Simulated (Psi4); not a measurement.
# C3H9Sb (trimethylantimony): B2PLYP/def2-SVP (core potential, density fitting for correlation)

What is the vertical ionisation energy of C3H9Sb (trimethylantimony) at B2PLYP/def2-SVP (core potential, density fitting for correlation)? 

The calculation is run with Psi4 1.11.

2 further runs of the same task are left out: 2 set aside as unsound or not needed. Runs told in other sessions of the task aren't counted.

## Step 1: The molecule

C3H9Sb has 13 atoms, charge 0, and is taken as a singlet. SMILES: `C[Sb](C)C`. The coordinates come from a PBE0-D4/def2-TZVP relaxation.

Bond lengths: C1–Sb2 2.157 Å, Sb2–C3 2.157 Å, Sb2–C4 2.157 Å, C1–H5 1.091 Å, C1–H6 1.091 Å, C1–H7 1.091 Å, C3–H8 1.091 Å, C3–H9 1.091 Å, C3–H10 1.091 Å, C4–H11 1.091 Å, C4–H12 1.091 Å, C4–H13 1.091 Å. Some angles: C1–Sb2–C3 94.6°, C1–Sb2–C4 94.6°, C3–Sb2–C4 94.6°, Sb2–C1–H5 109.7°, Sb2–C1–H6 110.0°, Sb2–C1–H7 109.7°, Sb2–C3–H8 110.0°, Sb2–C3–H9 109.7°, Sb2–C3–H10 109.7°, Sb2–C4–H11 109.7°.

## Step 2: The energy at B2PLYP/def2-SVP (core potential, density fitting for correlation)

c3h9sb.inp reads:

```
memory 2200 MB

molecule molecule1 {
  0 1
  C     -0.627060     1.613630    -0.596750
  Sb     0.652600    -0.078480    -0.986730
  C      1.547960    -0.074710     0.975700
  C     -0.846730    -1.547890    -0.491030
  H     -0.031480     2.527050    -0.572700
  H     -1.133390     1.486100     0.361170
  H     -1.370260     1.702910    -1.390050
  H      0.772940     0.002250     1.739680
  H      2.112440    -0.996110     1.124100
  H      2.230910     0.770880     1.066340
  H     -0.382820    -2.531060    -0.402650
  H     -1.598280    -1.586820    -1.280530
  H     -1.326820    -1.287750     0.453470
  symmetry c1
}

set basis def2-SVP
set puream true
set e_convergence 1e-09
set d_convergence 1e-08
set scf_type pk
set dft_radial_points 99
set dft_spherical_points 590
set num_frozen_docc 7

energy('b2plyp')
```

Launch:

```console
$ psi4 c3h9sb.inp c3h9sb.out -n 1
```

c3h9sb.out:

```text
[...]
    !!!  WARNING: ECP capability is in beta. Please check occupations closely.  !!!
[...]
  Running in c1 symmetry.
[...]
  Nuclear repulsion =  208.560504581022741
[...]
  Multiplicity = 1
[...]
  Nalpha       = 25
  Nbeta        = 25
[...]
    Number of basis functions: 113
[...]
   @RKS iter   1:  -358.85832916612554   -1.98972e+00   7.46780e-03 ADIIS/DIIS
[...]
   @RKS iter  11:  -359.25956672744439   -3.24007e-12   2.08356e-09 DIIS
[...]
    Orbital Energies [Eh]
    ---------------------
    Doubly Occupied:
       1A    -10.613613     2A    -10.613613     3A    -10.613583
       4A     -6.025186     5A     -4.188303     6A     -4.188303
       7A     -4.182079     8A     -1.411723     9A     -1.411722
      10A     -1.405723    11A     -1.405722    12A     -1.402409
      13A     -0.811402    14A     -0.768631    15A     -0.768626
      16A     -0.565691    17A     -0.483925    18A     -0.472450
      19A     -0.472430    20A     -0.456916    21A     -0.456898
      22A     -0.451852    23A     -0.337450    24A     -0.337444
      25A     -0.261716
[...]
  @RKS Final Energy:  -359.25956672744439
   => Energetics <=
    Nuclear Repulsion Energy =            208.5605045810227409
    One-Electron Energy =                -994.1007050625050852
    Two-Electron Energy =                 445.0086221818193621
    DFT Exchange-Correlation Energy =     -18.7279884277814510
    Empirical Dispersion Energy =           0.0000000000000000
    VV10 Nonlocal Energy =                  0.0000000000000000
    Total Energy =                       -359.2595667274443940
[...]
 Multipole Moments:
 ------------------------------------------------------------------------------------
     Multipole            Electronic (a.u.)      Nuclear  (a.u.)        Total (a.u.)
 ------------------------------------------------------------------------------------
 L = 1.  Multiply by 2.5417464519 to convert [e a0] to [Debye]
 Dipole X            :         17.0447572          -17.1751819           -0.1304247
 Dipole Y            :         -2.0496403            2.0652837            0.0156434
 Dipole Z            :        -25.7718483           25.9690968            0.1972484
 Magnitude           :                                                    0.2369858
[...]
```

It took 38 s on 1 thread of Intel Xeon Platinum 8375C at 2.90GHz (Ice Lake), shared host; peak memory 0.87 GiB.

## Step 3: The doublet cation at the same level

job.json reads:

```json
{
  "schema_name": "qcschema_input",
  "schema_version": 1,
  "molecule": {
    "schema_name": "qcschema_molecule",
    "schema_version": 2,
    "symbols": ["C", "Sb", "C", "C", "H", "H", "H", "H", "H", "H", "H", "H", "H"],
    "geometry": [-1.18497166, 3.04931877, -1.12769406, 1.23323527, -0.14830571, -1.86464946, 2.92522045, -0.14118144, 1.84380578, -1.6000878, -2.92508817, -0.92791222, -0.05948858, 4.7754324, -1.08224615, -2.14179669, 2.80832199, 0.68251238, -2.58941612, 3.21803351, -2.6268138, 1.46064491, 0.00425188, 3.28751874, 3.99193305, -1.88237509, 2.12424114, 4.21580891, 1.45675207, 2.01509056, -0.72342496, -4.7830102, -0.76089822, -3.02031147, -2.99865521, -2.41985099, -2.50732642, -2.43349482, 0.85693411],
    "molecular_charge": 1,
    "molecular_multiplicity": 2,
    "fix_symmetry": "c1"
  },
  "driver": "energy",
  "model": {
    "method": "b2plyp",
    "basis": "def2-SVP"
  },
  "keywords": {
    "reference": "uks",
    "puream": true,
    "e_convergence": 1e-09,
    "d_convergence": 1e-08,
    "scf_type": "pk",
    "dft_radial_points": 99,
    "dft_spherical_points": 590,
    "num_frozen_docc": 7,
    "maxiter": 100
  }
}
```

Launch:

```console
$ psi4 --qcschema job.json -n 1 --memory 2200MB
```

stdout:

```text
[...]
    !!!  WARNING: ECP capability is in beta. Please check occupations closely.  !!!
[...]
  Running in c1 symmetry.
[...]
  Nuclear repulsion =  208.560504703400767
[...]
  Multiplicity = 2
[...]
  Nalpha       = 25
  Nbeta        = 24
[...]
    Number of basis functions: 113
[...]
   @UKS iter   1:  -358.61611394945606   -1.74837e+00   6.79992e-03 DIIS/ADIIS
[...]
   @UKS iter  15:  -358.96211140253638   -6.13909e-12   5.28403e-09 DIIS
[...]
   @S^2 Observed:                7.544870097E-01
[...]
    Orbital Energies [Eh]
    ---------------------
    Alpha Occupied:
       1A    -10.820035     2A    -10.820033     3A    -10.820002
       4A     -6.286714     5A     -4.452352     6A     -4.445279
       7A     -4.445278     8A     -1.671348     9A     -1.671347
      10A     -1.670999    11A     -1.664868    12A     -1.664867
      13A     -1.021674    14A     -0.967483    15A     -0.967475
      16A     -0.799595    17A     -0.682164    18A     -0.665053
      19A     -0.665032    20A     -0.654273    21A     -0.654255
      22A     -0.641840    23A     -0.551699    24A     -0.551690
      25A     -0.522519
    Alpha Virtual:
[...]
  @UKS Final Energy:  -358.96211140253638
   => Energetics <=
    Nuclear Repulsion Energy =            208.5605047034007669
    One-Electron Energy =                -982.9506596288822493
    Two-Electron Energy =                 434.0119381862148202
    DFT Exchange-Correlation Energy =     -18.5838946632696995
    Empirical Dispersion Energy =           0.0000000000000000
    VV10 Nonlocal Energy =                  0.0000000000000000
    Total Energy =                       -358.9621114025363795
  UHF NO Occupations:
  HONO-2 :   23  A 1.9994835
  HONO-1 :   24  A 1.9989581
[...]
 Multipole Moments:
 ------------------------------------------------------------------------------------
     Multipole            Electronic (a.u.)      Nuclear  (a.u.)        Total (a.u.)
 ------------------------------------------------------------------------------------
 L = 1.  Multiply by 2.5417464519 to convert [e a0] to [Debye]
 Dipole X            :         17.0121388          -17.1751819           -0.1630431
 Dipole Y            :         -2.0457228            2.0652837            0.0195609
 Dipole Z            :        -25.7225601           25.9690968            0.2465367
 Magnitude           :                                                    0.2962196
[...]
```

The result, in JSON:

```text
{
 "driver": "energy",
 "model": {
  "method": "b2plyp",
  "basis": "def2-SVP"
 },
 "success": true,
 "return_result": -359.1424246160448,
 "properties": {
  "calcinfo_nbasis": 113,
  "calcinfo_nmo": 113,
  "calcinfo_nalpha": 25,
  "calcinfo_nbeta": 24,
  "calcinfo_natom": 13,
  "nuclear_repulsion_energy": 208.56050470340077,
  "return_energy": -359.1424246160448,
  "scf_one_electron_energy": -982.9506596288822,
  "scf_two_electron_energy": 434.0119381862148,
  "scf_xc_energy": -18.5838946632697,
  "scf_dipole_moment": [-0.16304313989062535, 0.01956090329668836, 0.24653667635094223],
  "scf_total_energy": -358.9621114025364,
  "scf_iterations": 15
 }
}
```

Run time: 73 s. Hardware: 1 thread of Intel Xeon Platinum 8375C at 2.90GHz (Ice Lake), shared host; peak memory 0.87 GiB.

## Step 4: Outcome

At B2PLYP/def2-SVP (core potential, density fitting for correlation), 7 core orbitals frozen:

```
                                                                quantity          value
                                            singlet C3H9Sb: total energy  -359.44703 Eh
                       singlet C3H9Sb: HOMO energy (SCF part's orbitals)       -7.12 eV
                       singlet C3H9Sb: LUMO energy (SCF part's orbitals)        1.79 eV
                     singlet C3H9Sb: HOMO–LUMO gap (SCF part's orbitals)        8.91 eV
                                            doublet cation: total energy  -359.14242 Eh
doublet cation: HOMO energy (SCF part's orbitals) (highest over α and β)      -14.22 eV
 doublet cation: LUMO energy (SCF part's orbitals) (lowest over α and β)       -9.07 eV
                                                    doublet cation: ⟨S²⟩          0.754
                      vertical ionisation energy (to the doublet cation)       8.289 eV
```

**Reading.** The vertical ionisation energy comes to 8.29 eV (800 kJ/mol). The negative HOMO energy of the first species, 7.12 eV, lies 1.17 eV below that difference.
